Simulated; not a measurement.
**Alloy of GaAs and InAs (35 of 64 Ga sites exchanged), 128 atoms**

How does this alloy cell relax, and what gap do PBEsol, PBE and r²SCAN give?

Method: density functional theory, PAW datasets, plane waves.

**1. Starting point**

128 atoms (29 Ga, 35 In, 64 As); a = 16.662 Å, b = 16.662 Å, c = 16.662 Å, α = 60.00°, β = 60.00°, γ = 60.00°. All atoms were shaken off their sites by about 0.02 Å along each axis.

Steps to follow: (2) PBEsol cell relaxation at the single k point (½, ½, ½), on 1 × NVIDIA GB300 Max-Q with 32 threads of Arm Neoverse-V2; (3) PBE single point at the Γ point alone, on 1 × NVIDIA GB300 Max-Q with 32 threads of Arm Neoverse-V2; (4) r²SCAN single point at the Γ point alone, on 1 × NVIDIA GB300 Max-Q with 32 threads of Arm Neoverse-V2.

**2. PBEsol relaxation of the cell and the positions**

in.yaml

```yaml
crystal:
  lattice:
    - [0.000000, 11.781524, 11.781524]
    - [11.781524, 0.000000, 11.781524]
    - [11.781524, 11.781524, 0.000000]
  atoms:
    - { symbol: Ga, position: [0.000560, 0.001323, 0.998079] }
    - { symbol: Ga, position: [0.501866, 0.000088, 0.998246] }
    - { symbol: Ga, position: [0.500895, 0.500339, 0.000987] }
    - { symbol: Ga, position: [0.499647, 0.999728, 0.500233] }
    - { symbol: Ga, position: [0.751344, 0.749544, 0.252172] }
    - { symbol: Ga, position: [0.750309, 0.250722, 0.750451] }
    - { symbol: Ga, position: [0.252088, 0.746844, 0.750427] }
    - { symbol: Ga, position: [0.750864, 0.748416, 0.750627] }
    - { symbol: Ga, position: [0.499556, 0.000287, 0.250152] }
    - { symbol: Ga, position: [0.248322, 0.750539, 0.001761] }
    - { symbol: Ga, position: [0.251590, 0.248501, 0.499722] }
    - { symbol: Ga, position: [0.996733, 0.500027, 0.752086] }
    - { symbol: Ga, position: [0.248631, 0.749994, 0.501630] }
    - { symbol: Ga, position: [0.502736, 0.498985, 0.749136] }
    - { symbol: Ga, position: [0.749323, 0.749860, 0.501467] }
    - { symbol: Ga, position: [0.251310, 0.001249, 0.249342] }
    - { symbol: Ga, position: [0.500708, 0.250968, 0.998132] }
    - { symbol: Ga, position: [0.754251, 0.998189, 0.245897] }
    - { symbol: Ga, position: [0.999143, 0.250000, 0.501704] }
    - { symbol: Ga, position: [0.748960, 0.000027, 0.000028] }
    - { symbol: Ga, position: [0.996840, 0.251036, 0.250734] }
    - { symbol: Ga, position: [0.249458, 0.499101, 0.000133] }
    - { symbol: Ga, position: [0.251443, 0.001469, 0.497499] }
    - { symbol: Ga, position: [0.499430, 0.252176, 0.246939] }
    - { symbol: Ga, position: [0.749792, 0.499464, 0.000586] }
    - { symbol: Ga, position: [0.748481, 0.000018, 0.503943] }
    - { symbol: Ga, position: [0.502386, 0.248648, 0.750074] }
    - { symbol: Ga, position: [0.000789, 0.751144, 0.749165] }
    - { symbol: Ga, position: [0.500139, 0.751676, 0.749063] }
    - { symbol: In, position: [0.999211, 0.499875, 0.001187] }
    - { symbol: In, position: [0.000347, 0.997917, 0.500316] }
    - { symbol: In, position: [0.250041, 0.247664, 0.252045] }
    - { symbol: In, position: [0.747177, 0.251496, 0.250361] }
    - { symbol: In, position: [0.000142, 0.500426, 0.498604] }
    - { symbol: In, position: [0.251545, 0.750433, 0.247769] }
    - { symbol: In, position: [0.248728, 0.247875, 0.752866] }
    - { symbol: In, position: [0.501260, 0.500245, 0.499773] }
    - { symbol: In, position: [0.000726, 0.997073, 0.250974] }
    - { symbol: In, position: [0.247028, 0.251904, 0.001711] }
    - { symbol: In, position: [0.749238, 0.249695, 0.000836] }
    - { symbol: In, position: [0.998601, 0.500652, 0.250939] }
    - { symbol: In, position: [0.999588, 0.000378, 0.751080] }
    - { symbol: In, position: [0.500247, 0.499319, 0.249599] }
    - { symbol: In, position: [0.750855, 0.749118, 0.001172] }
    - { symbol: In, position: [0.499792, 0.001238, 0.749673] }
    - { symbol: In, position: [0.749211, 0.249360, 0.501131] }
    - { symbol: In, position: [0.001165, 0.248108, 0.000254] }
    - { symbol: In, position: [0.999854, 0.750187, 0.999950] }
    - { symbol: In, position: [0.247910, 0.502408, 0.249867] }
    - { symbol: In, position: [0.498951, 0.751067, 0.000242] }
    - { symbol: In, position: [0.251221, 0.000326, 0.748112] }
    - { symbol: In, position: [0.498281, 0.251607, 0.499045] }
    - { symbol: In, position: [0.751307, 0.497609, 0.251322] }
    - { symbol: In, position: [0.749777, 0.998847, 0.750936] }
    - { symbol: In, position: [0.000995, 0.749119, 0.501464] }
    - { symbol: In, position: [0.248882, 0.499452, 0.749576] }
    - { symbol: In, position: [0.499334, 0.748660, 0.499450] }
    - { symbol: In, position: [0.751936, 0.496125, 0.750518] }
    - { symbol: In, position: [0.247433, 0.001315, 0.001552] }
    - { symbol: In, position: [0.999424, 0.749916, 0.251335] }
    - { symbol: In, position: [0.000219, 0.251732, 0.749523] }
    - { symbol: In, position: [0.248914, 0.499313, 0.498840] }
    - { symbol: In, position: [0.499564, 0.750813, 0.248506] }
    - { symbol: In, position: [0.750428, 0.500597, 0.498527] }
    - { symbol: As, position: [0.061349, 0.061283, 0.064058] }
    - { symbol: As, position: [0.564230, 0.061869, 0.061097] }
    - { symbol: As, position: [0.061676, 0.562874, 0.060219] }
    - { symbol: As, position: [0.061485, 0.064338, 0.563700] }
    - { symbol: As, position: [0.311539, 0.312449, 0.314230] }
    - { symbol: As, position: [0.561049, 0.561108, 0.065057] }
    - { symbol: As, position: [0.562532, 0.060377, 0.561731] }
    - { symbol: As, position: [0.816500, 0.308983, 0.312313] }
    - { symbol: As, position: [0.062380, 0.561467, 0.561132] }
    - { symbol: As, position: [0.311131, 0.812547, 0.311954] }
    - { symbol: As, position: [0.312354, 0.312168, 0.812795] }
    - { symbol: As, position: [0.561118, 0.561776, 0.565783] }
    - { symbol: As, position: [0.813522, 0.814681, 0.310863] }
    - { symbol: As, position: [0.810601, 0.313920, 0.812515] }
    - { symbol: As, position: [0.313683, 0.811376, 0.813671] }
    - { symbol: As, position: [0.812849, 0.812038, 0.814937] }
    - { symbol: As, position: [0.062051, 0.062200, 0.313064] }
    - { symbol: As, position: [0.310066, 0.313805, 0.064780] }
    - { symbol: As, position: [0.562409, 0.062650, 0.312096] }
    - { symbol: As, position: [0.811220, 0.311365, 0.062557] }
    - { symbol: As, position: [0.064378, 0.563607, 0.311756] }
    - { symbol: As, position: [0.311845, 0.811481, 0.061821] }
    - { symbol: As, position: [0.063577, 0.062869, 0.811093] }
    - { symbol: As, position: [0.313642, 0.309899, 0.562487] }
    - { symbol: As, position: [0.563484, 0.563207, 0.311329] }
    - { symbol: As, position: [0.811497, 0.814085, 0.062649] }
    - { symbol: As, position: [0.562463, 0.063430, 0.813108] }
    - { symbol: As, position: [0.812731, 0.312575, 0.561842] }
    - { symbol: As, position: [0.061892, 0.565769, 0.810633] }
    - { symbol: As, position: [0.312770, 0.814569, 0.561535] }
    - { symbol: As, position: [0.561125, 0.564088, 0.811606] }
    - { symbol: As, position: [0.813833, 0.809211, 0.564636] }
    - { symbol: As, position: [0.061722, 0.313924, 0.062597] }
    - { symbol: As, position: [0.312217, 0.063478, 0.312294] }
    - { symbol: As, position: [0.564158, 0.311410, 0.063404] }
    - { symbol: As, position: [0.812162, 0.062028, 0.312392] }
    - { symbol: As, position: [0.064917, 0.811818, 0.061666] }
    - { symbol: As, position: [0.063627, 0.311199, 0.563125] }
    - { symbol: As, position: [0.310544, 0.562211, 0.313226] }
    - { symbol: As, position: [0.564219, 0.814020, 0.058618] }
    - { symbol: As, position: [0.310648, 0.060532, 0.815375] }
    - { symbol: As, position: [0.563285, 0.311468, 0.561868] }
    - { symbol: As, position: [0.813562, 0.563246, 0.310206] }
    - { symbol: As, position: [0.812856, 0.061613, 0.812909] }
    - { symbol: As, position: [0.063385, 0.812529, 0.561036] }
    - { symbol: As, position: [0.313971, 0.562167, 0.812382] }
    - { symbol: As, position: [0.562507, 0.811956, 0.564108] }
    - { symbol: As, position: [0.815581, 0.560940, 0.810959] }
    - { symbol: As, position: [0.312344, 0.064492, 0.062365] }
    - { symbol: As, position: [0.812264, 0.063371, 0.062092] }
    - { symbol: As, position: [0.061179, 0.312613, 0.312581] }
    - { symbol: As, position: [0.311663, 0.563459, 0.061424] }
    - { symbol: As, position: [0.314264, 0.063983, 0.560171] }
    - { symbol: As, position: [0.564933, 0.312949, 0.311174] }
    - { symbol: As, position: [0.811152, 0.565949, 0.060152] }
    - { symbol: As, position: [0.814531, 0.060750, 0.562426] }
    - { symbol: As, position: [0.063060, 0.812577, 0.312006] }
    - { symbol: As, position: [0.059847, 0.314299, 0.811564] }
    - { symbol: As, position: [0.310838, 0.562849, 0.563236] }
    - { symbol: As, position: [0.563604, 0.814194, 0.311752] }
    - { symbol: As, position: [0.562039, 0.312518, 0.813050] }
    - { symbol: As, position: [0.811813, 0.563100, 0.565088] }
    - { symbol: As, position: [0.062060, 0.812168, 0.813445] }
    - { symbol: As, position: [0.561950, 0.815892, 0.811545] }
kpoints:
  mp_grid: { grid: [1, 1, 1], shift: [0.5, 0.5, 0.5] }
hamiltonian:
  xc: pbesol
scf:
  occupations: { method: fermi_dirac, width: 0.01 }
relax:
  f_tol: 0.03
  max_steps: 80
  escape_saddle: false
  adjacent_minimum: "off"
  cell: { fix: [shape] }
output:
  forces: true
  eigenvalues: true
  populations: true
```

Log:

```text
Pseudopotentials: kind: paw
Functional definition: PBEsol
  exchange = pbesol_x
  correlation = pbesol_c
Crystal: 128 atoms, lattice volume = 3270.653 Å³
Basis set: ecut = 420 eV, 64023 PW (Γ), exchange–correlation on 240×240×240 points (8 copies of the dense FFT grid, shifted against one another)
Bands: 1076, of which v1, the nominal top of the filled ones, is band 896 counted from 1 (895 counted from 0)
Symmetry: 1 space group operations
Space group: P1 (ITA 1), of the structure as read, at distance tolerance 1.5e-4 Å
k-points: 1
Non-local potential: Ga, projectors of the file, l = 0: 2, l = 1: 2, l = 2: 3, l = 3: 1
Non-local potential: In, projectors of the file, l = 0: 2, l = 1: 2, l = 2: 2, l = 3: 2
Non-local potential: As, projectors of the file, l = 0: 2, l = 1: 2, l = 2: 3, l = 3: 1
PAW form: soft (Blöchl's): semilocal exchange-correlation on the pseudo side does not see the compensation charge
PAW frozen core: Ga, regenerated for the run's functional, and the local potential with it (the file was generated under x = pbe(κ = 0.804, μ = 0.2195149727645171), c = pbe(β = 0.06672455060314922))
PAW frozen core: In, regenerated for the run's functional, and the local potential with it (the file was generated under x = pbe(κ = 0.804, μ = 0.2195149727645171), c = pbe(β = 0.06672455060314922))
PAW frozen core: As, regenerated for the run's functional, and the local potential with it (the file was generated under x = pbe(κ = 0.804, μ = 0.2195149727645171), c = pbe(β = 0.06672455060314922))
PAW one-centre angular grid: Ga, 590 points (default); XC on 64 Gauss nodes
PAW one-centre angular grid: In, 590 points (default); XC on 64 Gauss nodes
PAW one-centre angular grid: As, 590 points (default); XC on 64 Gauss nodes
Initial density: superposition of atomic densities (neutral atoms: chi_scale 0, normalization atom), corrected by the library's trained network
Initial wavefunctions: pseudopotential atomic-orbital guess
Functional: x = pbesol(κ = 0.804, μ = 0.12345679012345678), c = pbesol(β = 0.046)
SCF iter   1: F=—  HF=-610000.368892 eV  |F-HF|=—  |Δ(HF+E_count)|=         —  Δρ=4.49e-3  dr2=9.42e-1  ethr=1.77e-3  ⟨swp⟩=6.0  Hψ=4068  notcnv=0  defer=5
preconditioner: auto → Resta (q_TF=auto, 2.468 Å⁻¹)  ε∞=3.5  [insulator: Δε(μ)=0.969 eV  Ē_g=13.974 eV  σ=0.010 eV  W_gap=1.00  n_scr=868 (ndim 8)  ℏωp=22.0 eV  f_vac=0.099  D(μ)=0.00/eV (n_scr^D=0)  ε∞_Penn≈3.5]
SCF iter   2: F=—  HF=-610000.074044 eV  |F-HF|=—  |Δ(HF+E_count)|=   2.95e-1  Δρ=2.10e-3  dr2=2.02e-1  ethr=5.26e-5  ⟨swp⟩=3.0  Hψ=2138  notcnv=0  defer=176
SCF iter   3: F=—  HF=-610000.041399 eV  |F-HF|=—  |Δ(HF+E_count)|=   3.26e-2  Δρ=6.01e-4  dr2=2.53e-2  ethr=1.13e-5  ⟨swp⟩=2.0  Hψ=1158  notcnv=0  defer=176
SCF iter   4: F=—  HF=-610000.047557 eV  |F-HF|=—  |Δ(HF+E_count)|=   6.16e-3  Δρ=2.38e-4  dr2=3.96e-3  ethr=1.41e-6  ⟨swp⟩=2.0  Hψ=1800  notcnv=0  defer=176
SCF iter   5: F=—  HF=-610000.039155 eV  |F-HF|=—  |Δ(HF+E_count)|=   8.40e-3  Δρ=1.02e-4  dr2=8.41e-4  ethr=2.21e-7  ⟨swp⟩=2.0  Hψ=1796  notcnv=0  defer=176
SCF iter   6: F=—  HF=-610000.039266 eV  |F-HF|=—  |Δ(HF+E_count)|=   1.11e-4  Δρ=3.37e-5  dr2=4.41e-5  ethr=4.69e-8  ⟨swp⟩=2.0  Hψ=1785  notcnv=0  defer=176
SCF iter   7: F=—  HF=-610000.045843 eV  |F-HF|=—  |Δ(HF+E_count)|=   6.58e-3  Δρ=1.36e-5  dr2=8.23e-6  ethr=2.46e-9  ⟨swp⟩=2.0  Hψ=1796  notcnv=0  defer=176
SCF iter   8: F=—  HF=-610000.045845 eV  |F-HF|=—  |Δ(HF+E_count)|=   2.51e-6  Δρ=4.14e-6  dr2=5.13e-7  ethr=4.59e-10  ⟨swp⟩=2.0  Hψ=1793  notcnv=0  defer=176
SCF iter   9: F=-610000.045846 eV  HF=-610000.045846 eV  |F-HF|=7.80e-8  |Δ(HF+E_count)|=   7.03e-7  Δρ=1.24e-6  dr2=4.41e-8  ethr=5.58e-12  ⟨swp⟩=11.0  Hψ=6250  notcnv=0
SCF 1 converged in 9 iterations: F = -610000.045846 eV  dr2 = 4.41e-8
relax step   1: F+E_penalty+E_count = -610000.04584622 eV  Δ(F+E_penalty+E_count) = +0.000e0 eV  max|allowed force component| = 1.562e0 eV/Å  Δτ_max = 0.0000 Å  P = +0.905 GPa  Ω = 3270.653 Å³  fix = [alpha, beta, gamma, b/a, c/a]  reactions: b/a +0.070, c/a -0.157 GPa; alpha +0.541, beta +0.522, gamma +0.662 GPa/rad  (9 SCF iters, dr2 threshold 1.00e-7 eV, accepted)
[... 14 lines left out ...]
relax step   2: F+E_penalty+E_count = -610005.33660285 eV  Δ(F+E_penalty+E_count) = -5.291e0 eV  max|allowed force component| = 1.991e-1 eV/Å  Δτ_max = 0.1948 Å  P = -0.788 GPa  Ω = 3319.003 Å³  energy of the carried Pulay correction = -9.259e-3 eV  fix = [alpha, beta, gamma, b/a, c/a]  reactions: b/a +0.016, c/a -0.013 GPa; alpha +0.475, beta +0.520, gamma +0.514 GPa/rad  (7 SCF iters, dr2 thresh [...]
[... 5 lines left out ...]
relax step   3: F+E_penalty+E_count = -610005.57029226 eV  Δ(F+E_penalty+E_count) = -2.337e-1 eV  max|allowed force component| = 1.510e-1 eV/Å  Δτ_max = 0.0855 Å  P = +0.235 GPa  Ω = 3260.430 Å³  energy of the carried Pulay correction = +1.975e-3 eV  fix = [alpha, beta, gamma, b/a, c/a]  reactions: b/a +0.022, c/a -0.006 GPa; alpha +0.485, beta +0.516, gamma +0.508 GPa/rad  (7 SCF iters, dr2 thres [...]
[... 10 lines left out ...]
relax step   4: F+E_penalty+E_count = -610005.60406736 eV  Δ(F+E_penalty+E_count) = -3.378e-2 eV  max|allowed force component| = 1.778e-2 eV/Å  Δτ_max = 0.0206 Å  P = +0.002 GPa  Ω = 3272.981 Å³  energy of the carried Pulay correction = -4.490e-4 eV  fix = [alpha, beta, gamma, b/a, c/a]  reactions: b/a +0.022, c/a -0.004 GPa; alpha +0.480, beta +0.512, gamma +0.505 GPa/rad  (6 SCF iters, dr2 thres [...]
[... 10 lines left out ...]
relax step   5: F+E_penalty+E_count = -610005.60502663 eV  Δ(F+E_penalty+E_count) = -9.593e-4 eV  max|allowed force component| = 1.781e-2 eV/Å  Δτ_max = 0.0000 Å  P = +0.002 GPa  Ω = 3272.981 Å³  fix = [alpha, beta, gamma, b/a, c/a]  reactions: b/a +0.022, c/a -0.004 GPa; alpha +0.480, beta +0.512, gamma +0.505 GPa/rad  stress off target by 1.91e-3 GPa on what of the cell is left free  SCF on the [...]
SCF converged after 6 iterations
Free energy (F): -610005.605027 eV
Harris-Foulkes:  -610005.605027 eV  (|F-HF|=1.05e-9)
Internal energy: -610005.605027 eV  (E = F + TS)
E sigma→0 (E₀):  -610005.605027 eV
Fermi energy:    8.056315 eV
--- Per-component energies (eV) ---
  E_band       = -20416.781459
  E_kinetic    = 18495.421562
  E_local      = -231211.363022  (includes V_loc(G=0)·N_el)
  E_nonlocal   = -17515.968516
  E_hartree    = 113923.771156
  E_xc         = -14480.949504
  E_vxc        = -10237.628951  (∫ρ·V_xc dr)
  E_paw        = -314264.327456  (= ΣΔE_a)
  E_vpaw       = -7794.786049  (= ΣTr[D̂ρ^β])
  E_aug_tail   = -0.002114  (compensation charges beyond the density's cutoff)
  E_ewald      = -165047.321511
  E_core_change = 95.134380  (= ΣΔE_core)
  E_smearing   = -0.000000  (= −TS)
  E_closure    = -0.000000  (closes the sum)
  Σ components = -610005.605027   (vs F -610005.605027, Δ=0.00e0)
--- Forces (eV/Å), atoms counted from 1 ---
  atom   1  Ga     0.00722344     0.00877916    -0.01364807
  atom   2  Ga     0.00193606     0.00428922    -0.00623932
[... 7 atoms left out ...]
  atom  10  Ga    -0.00874138    -0.00066451     0.01615055
  atom  11  Ga    -0.01496807    -0.00397596    -0.01418848
[... 7 atoms left out ...]
  atom  19  Ga    -0.00093418     0.01396150    -0.00733641
[... 6 atoms left out ...]
  atom  26  Ga    -0.01145190    -0.01673930    -0.00190251
[... 1 atom left out ...]
  atom  28  Ga    -0.01291170    -0.00162437    -0.01276964
[... 20 atoms left out ...]
  atom  49  In     0.01781366     0.00863083     0.00353652
[... 1 atom left out ...]
  atom  51  In     0.01490348     0.00989177     0.00345477
[... 77 atoms left out ...]
  max |Σ_I F_I| component: 3.16e-6 eV/Å
--- Stress (GPa, compression-positive) ---
        0.027104      -0.580173      -0.569169
       -0.580173      -0.020458      -0.579407
       -0.569169      -0.579407      -0.000926
  P = ⅓ Tr σ = 0.0019 GPa (0.019 kbar)
--- Band table (eV) ---
  k-point 0: bands = [... 884 lower levels ..., "6.8840", "6.9099", "7.0714", "7.0952", "7.1139", "7.1566", "7.1711", "7.2001", "7.4937", "7.5054", "7.5988", "7.6040", "8.5040", "8.7010", "8.8314", "8.9949", "9.2947", "9.3157", "9.3447", "9.4266", "9.4447", "9.4734", "9.4866", "9.4972", ... 168 higher levels ...]
--- Relaxed structure (4 steps of the walk, 4 accepted, 1 SCFs on fresh bases) ---
  F+E_penalty+E_count = -610005.60502663 eV   max|allowed force component| = 1.781e-2 eV/Å   (the final SCF, on the basis selected at the relaxed cell)
  cell:  # Å, volume = 3272.9810 Å³
    - [-4.341738721878345e-19, 11.784319204711245, 11.784319204711245]
    - [11.784319204711245, -9.170457714123969e-20, 11.784319204711245]
    - [11.784319204711245, 11.784319204711245, -4.2093876693340144e-19]
  atoms:
    - { symbol: Ga, position: [-0.0017780191877428048, -0.002553415731744077, 1.0019931356161176] }
    - { symbol: Ga, position: [0.49973496648806914, 0.004263072312936544, 1.002592344306353] }
[... 126 atoms left out; the next input holds them all, rounded ...]
--- Löwdin populations: 128 sites ---
  site symbol       q [e]
     0     Ga     12.9456
     1     Ga     12.9488
[... 126 atoms left out ...]
  spilling = 0.001346 (of n_electrons = 1792.000000)
```

It took 18 s on 1 × NVIDIA GB300 Max-Q with 32 threads of Arm Neoverse-V2, shared host; peak host memory 3.4 GiB.

Recorded steps of the relaxation (solves on a freshly chosen basis count as rows, and their energies jump a little):

```tsv
accepted step	energy change (eV)	largest force component (eV/Å)	SCF cycles	pressure (GPa)
1	0.000	1.562	9	0.90
2	-5.291	0.199	7	-0.79
3	-5.524	0.151	7	0.23
4	-5.558	0.018	6	0.00
5	-5.559	0.018	6	0.00
```

Largest shifts, less the median shift:

```tsv
atom	shift (Å)	dx	dy	dz
As70	0.214	-0.203	-0.062	0.020
As128	0.205	-0.201	0.011	-0.037
As120	0.202	-0.107	-0.111	-0.130
As74	0.199	0.196	0.032	0.017
As118	0.196	-0.099	-0.099	-0.136
As82	0.191	-0.011	0.037	0.187
As92	0.188	0.010	0.187	-0.011
As80	0.187	-0.178	-0.058	0.012
```

|  | before | after | change |
| --- | --- | --- | --- |
| a (Å) | 16.662 | 16.666 | +0.02 % |
| b (Å) | 16.662 | 16.666 | +0.02 % |
| c (Å) | 16.662 | 16.666 | +0.02 % |
| volume (Å³/atom) | 25.552 | 25.570 | +0.07 % |

Bond lengths by pair after relaxation (within a distance cut, which drops stretched bonds):

```tsv
pair	count	mean (Å)	spread (Å)	least	most
As–Ga	116	2.476	0.019	2.432	2.521
As–In	140	2.618	0.016	2.582	2.655
```

Spacing of the frontier levels at the single k point (½, ½, ½): 0.90 eV (7.604 to 8.504 eV).

(Part 1 of 2 ends here.)
